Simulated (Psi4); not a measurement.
# AlBNH4F (SMILES [NH2][AlH][BH]F) at MP2/def2-SVP (density fitting for correlation, ints tolerance 1e-10, sweep point 5)

Aim: the vertical electron affinity of AlBNH4F at MP2/def2-SVP (density fitting for correlation, ints tolerance 1e-10, sweep point 5), from 2 runs. 

The results are computed with Psi4 1.11.

4 further runs of the same task are left out: 4 set aside as unsound or not needed. Runs told in other sessions of the task aren't counted.

### Step 1. The structure to begin with

The species is AlBNH4F (8 atoms), meant as a singlet with charge 0. SMILES: `[NH2][AlH][BH]F`. The coordinates come from a PBE0-D4/def2-TZVP relaxation. This is one conformer, not always the lowest.

Bond lengths: N1–Al2 1.770 Å, Al2–B3 2.169 Å, B3–F4 1.330 Å, N1–H5 1.008 Å, N1–H6 1.008 Å, Al2–H7 1.590 Å, B3–H8 1.208 Å. Angles: N1–Al2–B3 116.8°, Al2–B3–F4 118.5°, N1–Al2–H7 116.9°, B3–Al2–H7 126.3°, Al2–N1–H5 125.6°, Al2–N1–H6 124.3°, Al2–B3–H8 127.4°, F4–B3–H8 114.1°, H5–N1–H6 110.2°.

### Step 2. The energy at MP2/def2-SVP (density fitting for correlation, ints tolerance 1e-10, sweep point 5)

Contents of calc.dat:

```
memory 1600 mb

molecule mol {
  0 1
  N     -1.034900     1.238000     0.178100
  Al     0.358400     0.247200     0.637000
  B      0.824000    -1.438600    -0.645900
  F      0.022100    -1.693000    -1.675500
  H     -1.365500     2.050100     0.674400
  H     -1.614500     1.063500    -0.627700
  H      1.149400     0.679500     1.946200
  H      1.753200    -2.203800    -0.542400
  units angstrom
  symmetry c1
}

set globals {
  basis           def2-SVP
  puream          true
  scf_type        direct
  num_frozen_docc 8
  ints_tolerance  1e-10
  maxiter         60
}

e, wfn = energy('mp2', return_wfn=True)
```

The run is started by

```bash
psi4 calc.dat calc.out -n 1
```

calc.out, shortened:

```text
[...]
  Running in c1 symmetry.
[...]
  Nuclear repulsion =  128.701780416363988
[...]
  Multiplicity = 1
[...]
  Nalpha       = 19
  Nbeta        = 19
[...]
    Number of basis functions: 80
[...]
   @DF-RHF iter   1:  -422.54137862527665   -1.19116e+00   6.27884e-03 ADIIS/DIIS
[...]
   @RHF iter  16:  -422.65749119660688   -2.89901e-12   9.85633e-09 DIIS
[...]
    Orbital Energies [Eh]
    ---------------------
    Doubly Occupied:
       1A    -58.426009     2A    -26.288118     3A    -15.524618
       4A     -7.657802     5A     -4.864406     6A     -3.183241
       7A     -3.180831     8A     -3.179900     9A     -1.580737
      10A     -1.088151    11A     -0.774642    12A     -0.693292
      13A     -0.664038    14A     -0.634731    15A     -0.602931
      16A     -0.564221    17A     -0.460979    18A     -0.398036
      19A     -0.374667
[...]
  @RHF Final Energy:  -422.65749119660688
   => Energetics <=
    Nuclear Repulsion Energy =            128.7017804163639880
    One-Electron Energy =                -842.4358416258928628
    Two-Electron Energy =                 291.0765700129219340
    Total Energy =                       -422.6574911966068839
[...]
 Multipole Moments:
 ------------------------------------------------------------------------------------
     Multipole            Electronic (a.u.)      Nuclear  (a.u.)        Total (a.u.)
 ------------------------------------------------------------------------------------
 L = 1.  Multiply by 2.5417464519 to convert [e a0] to [Debye]
 Dipole X            :          1.0797229           -1.2650672           -0.1853443
 Dipole Y            :         -4.2034576            4.5014775            0.2980200
 Dipole Z            :         -3.0918484            3.1839499            0.0921014
 Magnitude           :                                                    0.3628376
[...]
```

Run time: 5.1 s. Hardware: 1 thread of Intel Xeon Platinum 8259CL at 2.50GHz (Skylake/Cascade Lake), shared host; peak memory 0.21 GiB.

### Step 3. The doublet anion at the same level

Contents of job.inp:

```
memory 1600 mb

molecule geom {
  -1 2
  N     -1.034900     1.238000     0.178100
  Al     0.358400     0.247200     0.637000
  B      0.824000    -1.438600    -0.645900
  F      0.022100    -1.693000    -1.675500
  H     -1.365500     2.050100     0.674400
  H     -1.614500     1.063500    -0.627700
  H      1.149400     0.679500     1.946200
  H      1.753200    -2.203800    -0.542400
  units angstrom
  symmetry c1
}

set reference uhf
set puream true
set scf_type direct
set num_frozen_docc 8
set ints_tolerance 1e-10
set maxiter 100

e = energy("mp2/def2-SVP")
print_variables()
```

The run is started by

```bash
psi4 -i job.inp -o job.out -n 1
```

job.out, shortened:

```text
[...]
  Running in c1 symmetry.
[...]
  Nuclear repulsion =  128.701780416363988
[...]
  Multiplicity = 2
[...]
  Nalpha       = 20
  Nbeta        = 19
[...]
    Number of basis functions: 80
[...]
   @DF-UHF iter   1:  -422.47743650195071   -1.12721e+00   6.86132e-03 ADIIS/DIIS
[...]
   @UHF iter  21:  -422.63057036589191   -2.84217e-12   7.35359e-09 DIIS
[...]
   @S^2 Observed:                7.602812356E-01
[...]
    Orbital Energies [Eh]
    ---------------------
    Alpha Occupied:
       1A    -58.201975     2A    -26.063008     3A    -15.335627
       4A     -7.417646     5A     -4.639759     6A     -2.960319
       7A     -2.956960     8A     -2.955108     9A     -1.364307
      10A     -0.909250    11A     -0.560370    12A     -0.475204
      13A     -0.468427    14A     -0.454580    15A     -0.406832
      16A     -0.353468    17A     -0.268938    18A     -0.231928
      19A     -0.147767    20A      0.007469
    Alpha Virtual:
      21A      0.296855    22A      0.308959    23A      0.336364
      24A      0.387411    25A      0.398518    26A      0.421881
[...]
  @UHF Final Energy:  -422.63057036589191
   => Energetics <=
    Nuclear Repulsion Energy =            128.7017804163639880
    One-Electron Energy =                -850.4563685874253451
    Two-Electron Energy =                 299.1240178051695011
    Total Energy =                       -422.6305703658919128
  UHF NO Occupations:
  HONO-2 :   18  A 1.9995164
  HONO-1 :   19  A 1.9958170
  HONO-0 :   20  A 1.0000000
  LUNO+0 :   21  A 0.0041830
  LUNO+1 :   22  A 0.0004836
[...]
 Multipole Moments:
 ------------------------------------------------------------------------------------
     Multipole            Electronic (a.u.)      Nuclear  (a.u.)        Total (a.u.)
 ------------------------------------------------------------------------------------
 L = 1.  Multiply by 2.5417464519 to convert [e a0] to [Debye]
 Dipole X            :          0.1490276           -1.2650672           -1.1160396
 Dipole Y            :         -3.7850888            4.5014775            0.7163888
 Dipole Z            :         -3.6048978            3.1839499           -0.4209480
 Magnitude           :                                                    1.3913858
[...]
```

Run time: 6.3 s. Hardware: 1 thread of Intel Xeon Platinum 8259CL at 2.50GHz (Skylake/Cascade Lake), shared host; peak memory 0.21 GiB.

### Step 4. Results

Level: MP2/def2-SVP (density fitting for correlation, ints tolerance 1e-10, sweep point 5), 8 core orbitals frozen.

| quantity | value |
| --- | --- |
| singlet AlBNH4F: total energy | -423.15632 Eh |
| singlet AlBNH4F: HOMO energy (Hartree–Fock orbitals) | -10.20 eV |
| singlet AlBNH4F: LUMO energy (Hartree–Fock orbitals) | 1.21 eV |
| singlet AlBNH4F: HOMO–LUMO gap (Hartree–Fock orbitals) | 11.40 eV |
| singlet AlBNH4F: correlation energy (8 core orbitals frozen) | -498.8 mEh |
| doublet anion: total energy | -423.13914 Eh |
| doublet anion: HOMO energy (Hartree–Fock orbitals) (highest over α and β) | 0.20 eV |
| doublet anion: LUMO energy (Hartree–Fock orbitals) (lowest over α and β) | 7.50 eV |
| doublet anion: correlation energy (8 core orbitals frozen) | -508.6 mEh |
| doublet anion: ⟨S²⟩ of the reference determinant | 0.760 |
| vertical electron affinity (to the doublet anion) | -0.468 eV |

The anion lies 0.47 eV (45.1 kJ/mol) above the neutral: the electron isn't bound at this level, and such a value depends on the basis. Without diffuse functions anions come out too high. The HOMO (doublet anion) lies at positive energy, 0.20 eV: the electron is unbound at this level or held by a compact basis; values depend on the basis.
